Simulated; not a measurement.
# Se: what a guessed cell relaxes into, part 2 of 3

Aim: relax a trial structure of Se and see where it ends.

DFT PBE, scalar-relativistic, plane waves, PAW. The steps go on from the part before.

### 3 Coarse relaxation

Contents of input.yaml:

```yaml
crystal:
  lattice:
    - [-1.71777565, 1.83267447, 2.04215985]
    - [1.71777565, -1.83267447, 2.04215985]
    - [1.71777565, 1.83267447, -2.04215985]
  atoms:
    - { symbol: Se, position: [0.5, 0.0, 0.5] }
basis:
  ecutwfc: 420
kpoints:
  mp_grid: { grid: [6, 6, 6] }
hamiltonian:
  xc: pbe
scf:
  occupations: { method: gaussian, width: 0.1 }
  lower_state_search: "off"
output:
  forces: true
  stress: true
  eigenvalues: true
relax:
  adjacent_minimum: "off"
  f_tol: 0.04
  max_steps: 70
  cell: { stress_tol: 0.4 }
```

Command:

```
$ dft run input.yaml --threads 1 --pin off --max-ram 2560MiB --backend cpu --events-out ev --progress --plain --runs-dir out
```

Standard output:

```text
Warning: RAYON_NUM_THREADS=1 ignored (pool sized by the plan → 1); use --threads N
Engine: dft, x86_64-unknown-linux-gnu
Pseudopotentials: kind: paw
Pseudopotential: Se, paw, valence charge 16, recommended cutoff 420 eV (normal), Se.paw
Functional definition: PBE
  parameter kappa = 0.804
  parameter beta = 0.06672455060314922
  exchange = pbe_x(kappa = kappa, mu = beta*pi^2/3)
  correlation = pbe_c(beta = beta)
Crystal: 1 atoms, lattice volume = 25.716 Å³
Basis set: ecut = 420 eV, 505 PW (Γ), exchange–correlation on 48×48×48 points (8 copies of the dense FFT grid, shifted against one another)
Bands: 12, of which v1, the nominal top of the filled ones, is band 8 counted from 1 (7 counted from 0)
Symmetry: 8 space group operations
Space group: Immm (ITA 71), of the structure as read, at distance tolerance 3.0e-5 Å
k-points: 46 of 216
Non-local potential: Se, projectors of the file, l = 0: 2, l = 1: 2, l = 2: 3, l = 3: 1
PAW form: soft (Blöchl's): semilocal exchange-correlation on the pseudo side does not see the compensation charge
PAW one-centre angular grid: Se, 590 points (default); XC on 64 Gauss nodes
Initial density: superposition of atomic densities (neutral atoms: chi_scale 0, normalization atom), corrected by the library's trained network
Initial wavefunctions: pseudopotential atomic-orbital guess
Functional: x = pbe(κ = 0.804, μ = 0.2195149727645171), c = pbe(β = 0.06672455060314922)
SCF iter   1: F=—  HF=-5468.191379 eV  |F-HF|=—  |Δ(HF+E_count)|=         —  Δρ=2.46e-3  dr2=1.23e-3  ethr=1.77e-3  ⟨swp⟩=5.1  Hψ=3233  notcnv=0
preconditioner: auto → Kerker (q_TF=auto, 2.521 Å⁻¹)  [metal: Δε(μ)=0.029 eV  Ē_g=13.606 eV  σ=0.100 eV  W_gap=0.16  n_scr=12 (ndim 8)  ℏωp=17.9 eV  f_vac=0.000  D(μ)=2.07/eV (n_scr^D=18)]
SCF iter   2: F=—  HF=-5468.191231 eV  |F-HF|=—  |Δ(HF+E_count)|=   1.48e-4  Δρ=1.26e-3  dr2=3.48e-4  ethr=7.68e-6  ⟨swp⟩=1.1  Hψ=923  notcnv=0
SCF iter   3: F=—  HF=-5468.191232 eV  |F-HF|=—  |Δ(HF+E_count)|=   1.28e-6  Δρ=2.40e-4  dr2=1.41e-5  ethr=2.18e-6  ⟨swp⟩=2.5  Hψ=778  notcnv=0
SCF iter   4: F=—  HF=-5468.191228 eV  |F-HF|=—  |Δ(HF+E_count)|=   4.10e-6  Δρ=1.28e-4  dr2=3.17e-6  ethr=8.80e-8  ⟨swp⟩=2.0  Hψ=914  notcnv=0
SCF iter   5: F=—  HF=-5468.191230 eV  |F-HF|=—  |Δ(HF+E_count)|=   1.86e-6  Δρ=4.84e-5  dr2=5.36e-7  ethr=1.98e-8  ⟨swp⟩=2.0  Hψ=612  notcnv=0
SCF iter   6: F=-5468.191230 eV  HF=-5468.191230 eV  |F-HF|=2.96e-8  |Δ(HF+E_count)|=   3.66e-7  Δρ=1.24e-5  dr2=3.63e-8  ethr=6.25e-10  ⟨swp⟩=5.2  Hψ=2549  notcnv=0
SCF 1 converged in 6 iterations: F = -5468.191230 eV  dr2 = 3.63e-8
relax step   1: F+E_penalty+E_count = -5468.19123029 eV  Δ(F+E_penalty+E_count) = +0.000e0 eV  max|allowed force component| = 0.000e0 eV/Å  Δτ_max = 0.0000 Å  P = -8.795 GPa  Ω = 25.716 Å³  (6 SCF iters, dr2 threshold 1.00e-7 eV, accepted)
Crystal: 1 atoms, lattice volume = 23.191 Å³
Basis set: ecut = 420 eV, 463 PW (Γ), exchange–correlation on 48×48×48 points (8 copies of the dense FFT grid, shifted against one another)
Initial density: handed on by an earlier stage of this run
Initial wavefunctions: those handed on with the density
iter 1 solved again at ethr=2.75e-6 eV; its pass at ethr=3.10e-3 eV (dr2=4.40e-4 eV) is discarded
SCF iter   1: F=—  HF=-5468.322608 eV  |F-HF|=—  |Δ(HF+E_count)|=         —  Δρ=1.44e-3  dr2=4.25e-4  ethr=2.75e-6  ⟨swp⟩=2.0  Hψ=4586  notcnv=0
preconditioner: auto → none  [metal: Δε(μ)=0.014 eV  Ē_g=14.171 eV  σ=0.100 eV  W_gap=0.08  n_scr=8 (ndim 8)  ℏωp=18.9 eV  f_vac=0.000  D(μ)=1.95/eV (n_scr^D=18)]
SCF iter   2: F=—  HF=-5468.322592 eV  |F-HF|=—  |Δ(HF+E_count)|=   1.65e-5  Δρ=5.68e-4  dr2=5.86e-5  ethr=2.65e-6  ⟨swp⟩=2.4  Hψ=883  notcnv=0
SCF iter   3: F=—  HF=-5468.322619 eV  |F-HF|=—  |Δ(HF+E_count)|=   2.72e-5  Δρ=1.31e-4  dr2=2.86e-6  ethr=3.66e-7  ⟨swp⟩=1.9  Hψ=636  notcnv=0
SCF iter   4: F=—  HF=-5468.322621 eV  |F-HF|=—  |Δ(HF+E_count)|=   2.27e-6  Δρ=2.82e-5  dr2=1.22e-7  ethr=1.79e-8  ⟨swp⟩=2.3  Hψ=881  notcnv=0
SCF iter   5: F=-5468.322621 eV  HF=-5468.322621 eV  |F-HF|=6.60e-10  |Δ(HF+E_count)|=   8.93e-8  Δρ=2.18e-6  dr2=4.66e-10  ethr=6.25e-10  ⟨swp⟩=5.0  Hψ=2622  notcnv=0
SCF 2 converged in 5 iterations: F = -5468.322621 eV  dr2 = 4.66e-10
relax step   2: F+E_penalty+E_count = -5468.32262122 eV  Δ(F+E_penalty+E_count) = -1.314e-1 eV  max|allowed force component| = 0.000e0 eV/Å  Δτ_max = 0.0000 Å  P = -6.048 GPa  Ω = 23.191 Å³  energy of the carried Pulay correction = +1.484e-4 eV  (5 SCF iters, dr2 threshold 1.00e-7 eV, accepted)
Crystal: 1 atoms, lattice volume = 21.239 Å³
Basis set: ecut = 420 eV, 411 PW (Γ), exchange–correlation on 48×48×48 points (8 copies of the dense FFT grid, shifted against one another)
iter 1 solved again at ethr=3.54e-6 eV; its pass at ethr=3.10e-3 eV (dr2=5.66e-4 eV) is discarded
SCF iter   1: F=—  HF=-5468.388170 eV  |F-HF|=—  |Δ(HF+E_count)|=         —  Δρ=1.71e-3  dr2=5.56e-4  ethr=3.54e-6  ⟨swp⟩=2.1  Hψ=4731  notcnv=0
preconditioner: auto → none  [metal: Δε(μ)=0.022 eV  Ē_g=14.698 eV  σ=0.100 eV  W_gap=0.12  n_scr=8 (ndim 8)  ℏωp=19.7 eV  f_vac=0.000  D(μ)=1.86/eV (n_scr^D=18)]
SCF iter   2: F=—  HF=-5468.388092 eV  |F-HF|=—  |Δ(HF+E_count)|=   7.86e-5  Δρ=6.55e-4  dr2=7.32e-5  ethr=3.48e-6  ⟨swp⟩=2.3  Hψ=889  notcnv=0
SCF iter   3: F=—  HF=-5468.388108 eV  |F-HF|=—  |Δ(HF+E_count)|=   1.66e-5  Δρ=1.31e-4  dr2=2.58e-6  ethr=4.58e-7  ⟨swp⟩=1.8  Hψ=632  notcnv=0
SCF iter   4: F=—  HF=-5468.388110 eV  |F-HF|=—  |Δ(HF+E_count)|=   1.80e-6  Δρ=3.52e-5  dr2=1.61e-7  ethr=1.61e-8  ⟨swp⟩=2.1  Hψ=884  notcnv=0
SCF iter   5: F=-5468.388110 eV  HF=-5468.388110 eV  |F-HF|=4.29e-10  |Δ(HF+E_count)|=   1.14e-7  Δρ=2.10e-6  dr2=3.39e-10  ethr=6.25e-10  ⟨swp⟩=5.0  Hψ=2702  notcnv=0
SCF 3 converged in 5 iterations: F = -5468.388110 eV  dr2 = 3.39e-10
relax step   3: F+E_penalty+E_count = -5468.38811015 eV  Δ(F+E_penalty+E_count) = -6.549e-2 eV  max|allowed force component| = 0.000e0 eV/Å  Δτ_max = 0.0000 Å  P = -2.159 GPa  Ω = 21.239 Å³  energy of the carried Pulay correction = +2.828e-4 eV  (5 SCF iters, dr2 threshold 1.00e-7 eV, accepted)
Crystal: 1 atoms, lattice volume = 20.083 Å³
Basis set: ecut = 420 eV, 365 PW (Γ), exchange–correlation on 48×48×48 points (8 copies of the dense FFT grid, shifted against one another)
iter 1 solved again at ethr=3.91e-6 eV; its pass at ethr=3.10e-3 eV (dr2=6.26e-4 eV) is discarded
SCF iter   1: F=—  HF=-5468.396180 eV  |F-HF|=—  |Δ(HF+E_count)|=         —  Δρ=2.29e-3  dr2=6.79e-4  ethr=3.91e-6  ⟨swp⟩=2.0  Hψ=4805  notcnv=0
preconditioner: auto → none  [metal: Δε(μ)=0.088 eV  Ē_g=15.057 eV  σ=0.100 eV  W_gap=0.45  n_scr=8 (ndim 8)  ℏωp=20.3 eV  f_vac=0.000  D(μ)=1.61/eV (n_scr^D=16)]
SCF iter   2: F=—  HF=-5468.396028 eV  |F-HF|=—  |Δ(HF+E_count)|=   1.52e-4  Δρ=8.57e-4  dr2=8.62e-5  ethr=3.91e-6  ⟨swp⟩=1.7  Hψ=694  notcnv=0
SCF iter   3: F=—  HF=-5468.396027 eV  |F-HF|=—  |Δ(HF+E_count)|=   1.22e-6  Δρ=1.04e-4  dr2=1.33e-6  ethr=5.39e-7  ⟨swp⟩=2.1  Hψ=713  notcnv=0
SCF iter   4: F=—  HF=-5468.396027 eV  |F-HF|=—  |Δ(HF+E_count)|=   9.22e-7  Δρ=3.71e-5  dr2=1.69e-7  ethr=6.25e-10  ⟨swp⟩=6.8  Hψ=3218  notcnv=0
SCF iter   5: F=-5468.396028 eV  HF=-5468.396028 eV  |F-HF|=7.29e-10  |Δ(HF+E_count)|=   1.34e-7  Δρ=3.25e-6  dr2=1.19e-9  ethr=6.25e-10  ⟨swp⟩=5.0  Hψ=2557  notcnv=0
SCF 4 converged in 5 iterations: F = -5468.396028 eV  dr2 = 1.19e-9
relax step   4: F+E_penalty+E_count = -5468.39602760 eV  Δ(F+E_penalty+E_count) = -7.917e-3 eV  max|allowed force component| = 0.000e0 eV/Å  Δτ_max = 0.0000 Å  P = +1.279 GPa  Ω = 20.083 Å³  energy of the carried Pulay correction = +3.728e-4 eV  (5 SCF iters, dr2 threshold 1.00e-7 eV, accepted)
Crystal: 1 atoms, lattice volume = 20.501 Å³
Basis set: ecut = 420 eV, 389 PW (Γ), exchange–correlation on 48×48×48 points (8 copies of the dense FFT grid, shifted against one another)
iter 1 solved again at ethr=9.41e-7 eV; its pass at ethr=3.10e-3 eV (dr2=1.51e-4 eV) is discarded
SCF iter   1: F=—  HF=-5468.400199 eV  |F-HF|=—  |Δ(HF+E_count)|=         —  Δρ=1.13e-3  dr2=1.66e-4  ethr=9.41e-7  ⟨swp⟩=2.4  Hψ=4664  notcnv=0
preconditioner: auto → none  [metal: Δε(μ)=0.063 eV  Ē_g=14.923 eV  σ=0.100 eV  W_gap=0.32  n_scr=8 (ndim 8)  ℏωp=20.1 eV  f_vac=0.000  D(μ)=1.92/eV (n_scr^D=18)]
SCF iter   2: F=—  HF=-5468.400158 eV  |F-HF|=—  |Δ(HF+E_count)|=   4.15e-5  Δρ=4.03e-4  dr2=1.94e-5  ethr=9.41e-7  ⟨swp⟩=1.3  Hψ=608  notcnv=0
SCF iter   3: F=—  HF=-5468.400156 eV  |F-HF|=—  |Δ(HF+E_count)|=   1.80e-6  Δρ=4.43e-5  dr2=2.69e-7  ethr=1.21e-7  ⟨swp⟩=2.3  Hψ=778  notcnv=0
SCF iter   4: F=-5468.400156 eV  HF=-5468.400156 eV  |F-HF|=4.35e-8  |Δ(HF+E_count)|=   1.29e-7  Δρ=1.95e-5  dr2=4.99e-8  ethr=6.25e-10  ⟨swp⟩=5.6  Hψ=2834  notcnv=0
SCF 5 converged in 4 iterations: F = -5468.400156 eV  dr2 = 4.99e-8
relax step   5: F+E_penalty+E_count = -5468.40015593 eV  Δ(F+E_penalty+E_count) = -4.128e-3 eV  max|allowed force component| = 0.000e0 eV/Å  Δτ_max = 0.0000 Å  P = -0.215 GPa  Ω = 20.501 Å³  energy of the carried Pulay correction = +3.390e-4 eV  (4 SCF iters, dr2 threshold 1.00e-7 eV, accepted)
Crystal: 1 atoms, lattice volume = 20.492 Å³
iter 1 solved again at ethr=3.50e-6 eV; its pass at ethr=3.10e-3 eV (dr2=5.60e-4 eV) is discarded
SCF iter   1: F=—  HF=-5468.404779 eV  |F-HF|=—  |Δ(HF+E_count)|=         —  Δρ=1.95e-3  dr2=4.77e-4  ethr=3.50e-6  ⟨swp⟩=2.0  Hψ=4186  notcnv=0
preconditioner: auto → Kerker (q_TF=auto, 2.618 Å⁻¹)  [metal: Δε(μ)=0.065 eV  Ē_g=14.926 eV  σ=0.100 eV  W_gap=0.33  n_scr=12 (ndim 8)  ℏωp=20.1 eV  f_vac=0.000  D(μ)=2.09/eV (n_scr^D=18)]
SCF iter   2: F=—  HF=-5468.404720 eV  |F-HF|=—  |Δ(HF+E_count)|=   5.88e-5  Δρ=1.13e-3  dr2=1.62e-4  ethr=2.98e-6  ⟨swp⟩=1.0  Hψ=552  notcnv=0
SCF iter   3: F=—  HF=-5468.404706 eV  |F-HF|=—  |Δ(HF+E_count)|=   1.48e-5  Δρ=1.04e-4  dr2=1.10e-6  ethr=1.01e-6  ⟨swp⟩=1.9  Hψ=636  notcnv=0
SCF iter   4: F=—  HF=-5468.404707 eV  |F-HF|=—  |Δ(HF+E_count)|=   1.56e-6  Δρ=2.88e-5  dr2=1.01e-7  ethr=6.25e-10  ⟨swp⟩=7.0  Hψ=3339  notcnv=0
SCF iter   5: F=-5468.404707 eV  HF=-5468.404707 eV  |F-HF|=1.43e-8  |Δ(HF+E_count)|=   1.98e-7  Δρ=1.16e-5  dr2=2.02e-8  ethr=6.25e-10  ⟨swp⟩=5.6  Hψ=2688  notcnv=0
SCF 6 converged in 5 iterations: F = -5468.404707 eV  dr2 = 2.02e-8
relax step   6: F+E_penalty+E_count = -5468.40470708 eV  Δ(F+E_penalty+E_count) = -4.551e-3 eV  max|allowed force component| = 0.000e0 eV/Å  Δτ_max = 0.0000 Å  P = -0.308 GPa  Ω = 20.492 Å³  energy of the carried Pulay correction = +3.389e-4 eV  (5 SCF iters, dr2 threshold 1.00e-7 eV, accepted)
Crystal: 1 atoms, lattice volume = 20.568 Å³
Basis set: ecut = 420 eV, 381 PW (Γ), exchange–correlation on 48×48×48 points (8 copies of the dense FFT grid, shifted against one another)
iter 1 solved again at ethr=5.91e-6 eV; its pass at ethr=3.10e-3 eV (dr2=9.46e-4 eV) is discarded
SCF iter   1: F=—  HF=-5468.430751 eV  |F-HF|=—  |Δ(HF+E_count)|=         —  Δρ=2.63e-3  dr2=1.06e-3  ethr=5.91e-6  ⟨swp⟩=2.0  Hψ=4889  notcnv=0
preconditioner: auto → none  [insulator: Δε(μ)=0.115 eV  Ē_g=14.906 eV  σ=0.100 eV  W_gap=0.56  n_scr=12 (ndim 8)  ℏωp=20.1 eV  f_vac=0.000  D(μ)=1.53/eV (n_scr^D=18)  ε∞_Penn≈2.8]
SCF iter   2: F=—  HF=-5468.430494 eV  |F-HF|=—  |Δ(HF+E_count)|=   2.57e-4  Δρ=9.08e-4  dr2=1.20e-4  ethr=5.91e-6  ⟨swp⟩=1.0  Hψ=552  notcnv=0
SCF iter   3: F=—  HF=-5468.430490 eV  |F-HF|=—  |Δ(HF+E_count)|=   4.01e-6  Δρ=1.36e-4  dr2=2.48e-6  ethr=7.53e-7  ⟨swp⟩=2.0  Hψ=675  notcnv=0
SCF iter   4: F=—  HF=-5468.430491 eV  |F-HF|=—  |Δ(HF+E_count)|=   1.16e-6  Δρ=2.59e-5  dr2=1.20e-7  ethr=1.55e-8  ⟨swp⟩=2.3  Hψ=764  notcnv=0
SCF iter   5: F=-5468.430491 eV  HF=-5468.430491 eV  |F-HF|=6.78e-9  |Δ(HF+E_count)|=   8.03e-8  Δρ=8.78e-6  dr2=1.44e-8  ethr=6.25e-10  ⟨swp⟩=6.0  Hψ=2852  notcnv=0
SCF 7 converged in 5 iterations: F = -5468.430491 eV  dr2 = 1.44e-8
relax step   7: F+E_penalty+E_count = -5468.43049090 eV  Δ(F+E_penalty+E_count) = -2.578e-2 eV  max|allowed force component| = 0.000e0 eV/Å  Δτ_max = 0.0000 Å  P = -0.654 GPa  Ω = 20.568 Å³  energy of the carried Pulay correction = +3.289e-4 eV  (5 SCF iters, dr2 threshold 1.00e-7 eV, accepted)
Crystal: 1 atoms, lattice volume = 20.396 Å³
iter 1 solved again at ethr=1.87e-7 eV; its pass at ethr=3.10e-3 eV (dr2=2.99e-5 eV) is discarded
SCF iter   1: F=—  HF=-5468.431694 eV  |F-HF|=—  |Δ(HF+E_count)|=         —  Δρ=6.28e-4  dr2=5.20e-5  ethr=1.87e-7  ⟨swp⟩=3.0  Hψ=4636  notcnv=0
eigensolver tolerance schedule calibrated: the retry pair's looser diagonalisation under-reported the residual by θ = 0.43 (0.10/decade); ethr = c·dr2/N_el runs at the constant in force after the calibration composes with the one it found (an armed cap, an earlier calibration), c = 9.9e-2
preconditioner: auto → none  [insulator: Δε(μ)=0.182 eV  Ē_g=14.961 eV  σ=0.100 eV  W_gap=0.74  n_scr=12 (ndim 8)  ℏωp=20.1 eV  f_vac=0.000  D(μ)=1.45/eV (n_scr^D=12)  ε∞_Penn≈2.8]
SCF iter   2: F=—  HF=-5468.431682 eV  |F-HF|=—  |Δ(HF+E_count)|=   1.21e-5  Δρ=2.20e-4  dr2=5.69e-6  ethr=1.87e-7  ⟨swp⟩=2.0  Hψ=661  notcnv=0
SCF iter   3: F=—  HF=-5468.431681 eV  |F-HF|=—  |Δ(HF+E_count)|=   2.00e-7  Δρ=2.91e-5  dr2=1.08e-7  ethr=3.50e-8  ⟨swp⟩=2.1  Hψ=713  notcnv=0
SCF iter   4: F=-5468.431682 eV  HF=-5468.431682 eV  |F-HF|=4.44e-9  |Δ(HF+E_count)|=   6.03e-8  Δρ=1.05e-5  dr2=1.37e-8  ethr=6.16e-10  ⟨swp⟩=5.7  Hψ=2817  notcnv=0
SCF 8 converged in 4 iterations: F = -5468.431682 eV  dr2 = 1.37e-8
relax step   8: F+E_penalty+E_count = -5468.43168153 eV  Δ(F+E_penalty+E_count) = -1.191e-3 eV  max|allowed force component| = 0.000e0 eV/Å  Δτ_max = 0.0000 Å  P = -0.139 GPa  Ω = 20.396 Å³  energy of the carried Pulay correction = +3.424e-4 eV  (4 SCF iters, dr2 threshold 1.00e-7 eV, accepted)
Basis set: ecut = 420 eV, 381 PW (Γ), exchange–correlation on 40×40×40 points (8 copies of the dense FFT grid, shifted against one another)
Initial wavefunctions: pseudopotential atomic-orbital guess (no wavefunctions were taken with the density)
iter 1 solved again at ethr=8.59e-8 eV; its pass at ethr=3.10e-3 eV (dr2=1.37e-5 eV) is discarded
SCF iter   1: F=—  HF=-5468.431404 eV  |F-HF|=—  |Δ(HF+E_count)|=         —  Δρ=8.53e-5  dr2=1.92e-7  ethr=8.59e-8  ⟨swp⟩=2.3  Hψ=4513  notcnv=0
preconditioner: auto → none  [insulator: Δε(μ)=0.185 eV  Ē_g=14.961 eV  σ=0.100 eV  W_gap=0.75  n_scr=12 (ndim 8)  ℏωp=20.1 eV  f_vac=0.000  D(μ)=1.45/eV (n_scr^D=12)  ε∞_Penn≈2.8]
SCF iter   2: F=—  HF=-5468.431399 eV  |F-HF|=—  |Δ(HF+E_count)|=   5.36e-6  Δρ=4.58e-5  dr2=7.96e-8  ethr=1.20e-9  ⟨swp⟩=2.0  Hψ=920  notcnv=0
SCF iter   3: F=—  HF=-5468.431399 eV  |F-HF|=—  |Δ(HF+E_count)|=   2.66e-7  Δρ=1.32e-5  dr2=5.58e-9  ethr=4.97e-10  ⟨swp⟩=2.0  Hψ=679  notcnv=0
SCF iter   4: F=-5468.431399 eV  HF=-5468.431399 eV  |F-HF|=2.64e-10  |Δ(HF+E_count)|=   2.62e-8  Δρ=1.64e-6  dr2=1.83e-10  ethr=4.00e-12  ⟨swp⟩=3.0  Hψ=2144  notcnv=0
SCF 9 converged in 4 iterations: F = -5468.431399 eV  dr2 = 1.83e-10
relax step   9: F+E_penalty+E_count = -5468.43139893 eV  Δ(F+E_penalty+E_count) = +2.826e-4 eV  max|allowed force component| = 0.000e0 eV/Å  Δτ_max = 0.0000 Å  P = -0.142 GPa  Ω = 20.396 Å³  stress off target by 3.75e-1 GPa  SCF on the basis re-selected at this cell (its energy is not comparable with the rows above)  (4 SCF iters)
basis re-selected at this cell: Δ(F+E_penalty+E_count) = +2.826e-4 eV, ΔP = -0.003 GPa vs the last step (what re-selecting the basis moved, of the pressure what is left beyond the Pulay correction that the steps carried, after the strain that the cell walked since its last selection, with what the two solves' SCF thresholds leave and, on support functions, any second-order correction that the steps lacked; it is no measure of the basis error at this ecutwfc). The dense FFT grid was sized anew with the basis: this SCF ran on 20×20×20 points, the steps before it on 24×24×24, so part of this shift can come from that change (see relax.cell in the input reference). This SCF's stress stands 3.75e-1 GPa from its target on what of the cell is left free (relax.cell.stress_tol is 4.00e-1 GPa) and its largest allowed force component is 0.00e0 eV/Å (relax.f_tol is 4.00e-2 eV/Å): within both
SCF converged after 4 iterations
Free energy (F): -5468.431399 eV
Harris-Foulkes:  -5468.431399 eV  (|F-HF|=2.64e-10)
Internal energy: -5468.424133 eV  (E = F + TS)
E sigma→0 (E₀):  -5468.427766 eV
Entropy (-TS):   -0.007265 eV (-7.265 meV/atom)
Fermi energy:    11.250416 eV
--- Per-component energies (eV) ---
  E_band       = -344.766920
  E_kinetic    = 116.556331
  E_local      = -2066.515837  (includes V_loc(G=0)·N_el)
  E_nonlocal   = -593.928352
  E_hartree    = 1039.816336
  E_xc         = -103.358726
  E_vxc        = -97.104175  (∫ρ·V_xc dr)
  E_paw        = -1912.433107  (= ΣΔE_a)
  E_vpaw       = 216.593207  (= ΣTr[D̂ρ^β])
  E_aug_tail   = -0.000589  (compensation charges beyond the density's cutoff)
  E_ewald      = -1948.560190
  E_smearing   = -0.007265  (= −TS)
  E_closure    = 0.000000  (closes the sum)
  Σ components = -5468.431399   (vs F -5468.431399, Δ=0.00e0)
--- Forces (eV/Å), atoms counted from 1 ---
  atom   1  Se     0.00000000     0.00000000    -0.00000000
  max |Σ_I F_I| component: 9.86e-32 eV/Å
--- Stress (GPa, compression-positive) ---
       -0.375147       0.000000       0.000000
        0.000000      -0.268781       0.000000
        0.000000       0.000000       0.218440
  P = ⅓ Tr σ = -0.1418 GPa (-1.418 kbar)
--- Band table (eV; the first three rows and the last of 46) ---
  k-point 0: bands = ["-37.3275", "-37.3268", "-37.3266", "-37.3200", "-37.3190", "-4.9874", "14.0405", "14.0423", "14.0507", "22.1958", "23.5531", "23.6130"]
  k-point 1: bands = ["-37.3272", "-37.3260", "-37.3226", "-37.3203", "-37.3197", "-4.4165", "11.1787", "13.0748", "13.8493", "21.2905", "21.9219", "24.7532"]
  k-point 2: bands = ["-37.3284", "-37.3242", "-37.3208", "-37.3198", "-37.3145", "-2.8718", "6.8234", "11.6891", "13.4473", "18.8775", "20.1507", "26.4284"]
  k-point 45: bands = ["-37.3285", "-37.3274", "-37.3125", "-37.3119", "-37.3117", "0.7334", "7.8718", "7.8829", "7.9328", "15.2170", "15.2462", "34.1144"]
--- Relaxed structure (8 steps of the walk, 8 accepted, 1 SCFs on fresh bases) ---
  F+E_penalty+E_count = -5468.43139893 eV   max|allowed force component| = 0.000e0 eV/Å   (the final SCF, on the basis selected at the relaxed cell)
  cell:  # Å, volume = 20.3959 Å³
    - [-1.723685816466872, 1.7225252207891757, 1.717353171094854]
    - [1.723685816466872, -1.7225252207891757, 1.717353171094854]
    - [1.723685816466872, 1.7225252207891757, -1.717353171094854]
  atoms:
    - { symbol: Se, position: [0.5, 2.8340702886222666e-32, 0.5] }
```

Wall time 20 s (1 thread of Intel Xeon at 2.50GHz (Skylake/Cascade Lake), shared host); peak memory 0.31 GiB.

Relaxation path:

| step | energy from step 1 (eV/cell) | largest force component (eV/Å) | pressure (GPa) | volume (Å³) |
| --- | --- | --- | --- | --- |
| 1 | 0.0000 | 0.0000 | -8.79 | 25.72 |
| 2 | -0.1314 | 0.0000 | -6.05 | 23.19 |
| 3 | -0.1969 | 0.0000 | -2.16 | 21.24 |
| 4 | -0.2048 | 0.0000 | 1.28 | 20.08 |
| 5 | -0.2089 | 0.0000 | -0.21 | 20.50 |
| 6 | -0.2135 | 0.0000 | -0.31 | 20.49 |
| 7 | -0.2393 | 0.0000 | -0.65 | 20.57 |
| 8 | -0.2405 | 0.0000 | -0.14 | 20.40 |
| 9 | -0.2402 | 0.0000 | -0.14 | 20.40 |

Step 1 is the start. Step 9 repeats the geometry before it on a plane-wave basis chosen anew for that cell, so its energy need not be comparable with the rows above.

Lengths and angles in the start's conventional setting:

|  | before | after | change |
| --- | --- | --- | --- |
| a (Å) | 3.436 | 3.447 | +0.3 % |
| b (Å) | 3.665 | 3.445 | -6.0 % |
| c (Å) | 4.084 | 3.435 | -15.9 % |
| volume (Å³/atom) | 25.72 | 20.40 | -20.7 % |
| shortest distance (Å) | 3.237 | 2.981 | -7.9 % |
| space group (0.01 Å) | Immm | I4/mmm | changed |

The run keeps the 8 symmetry operations of the start, so it could not have lowered the symmetry.

[end of part 2 of 3]
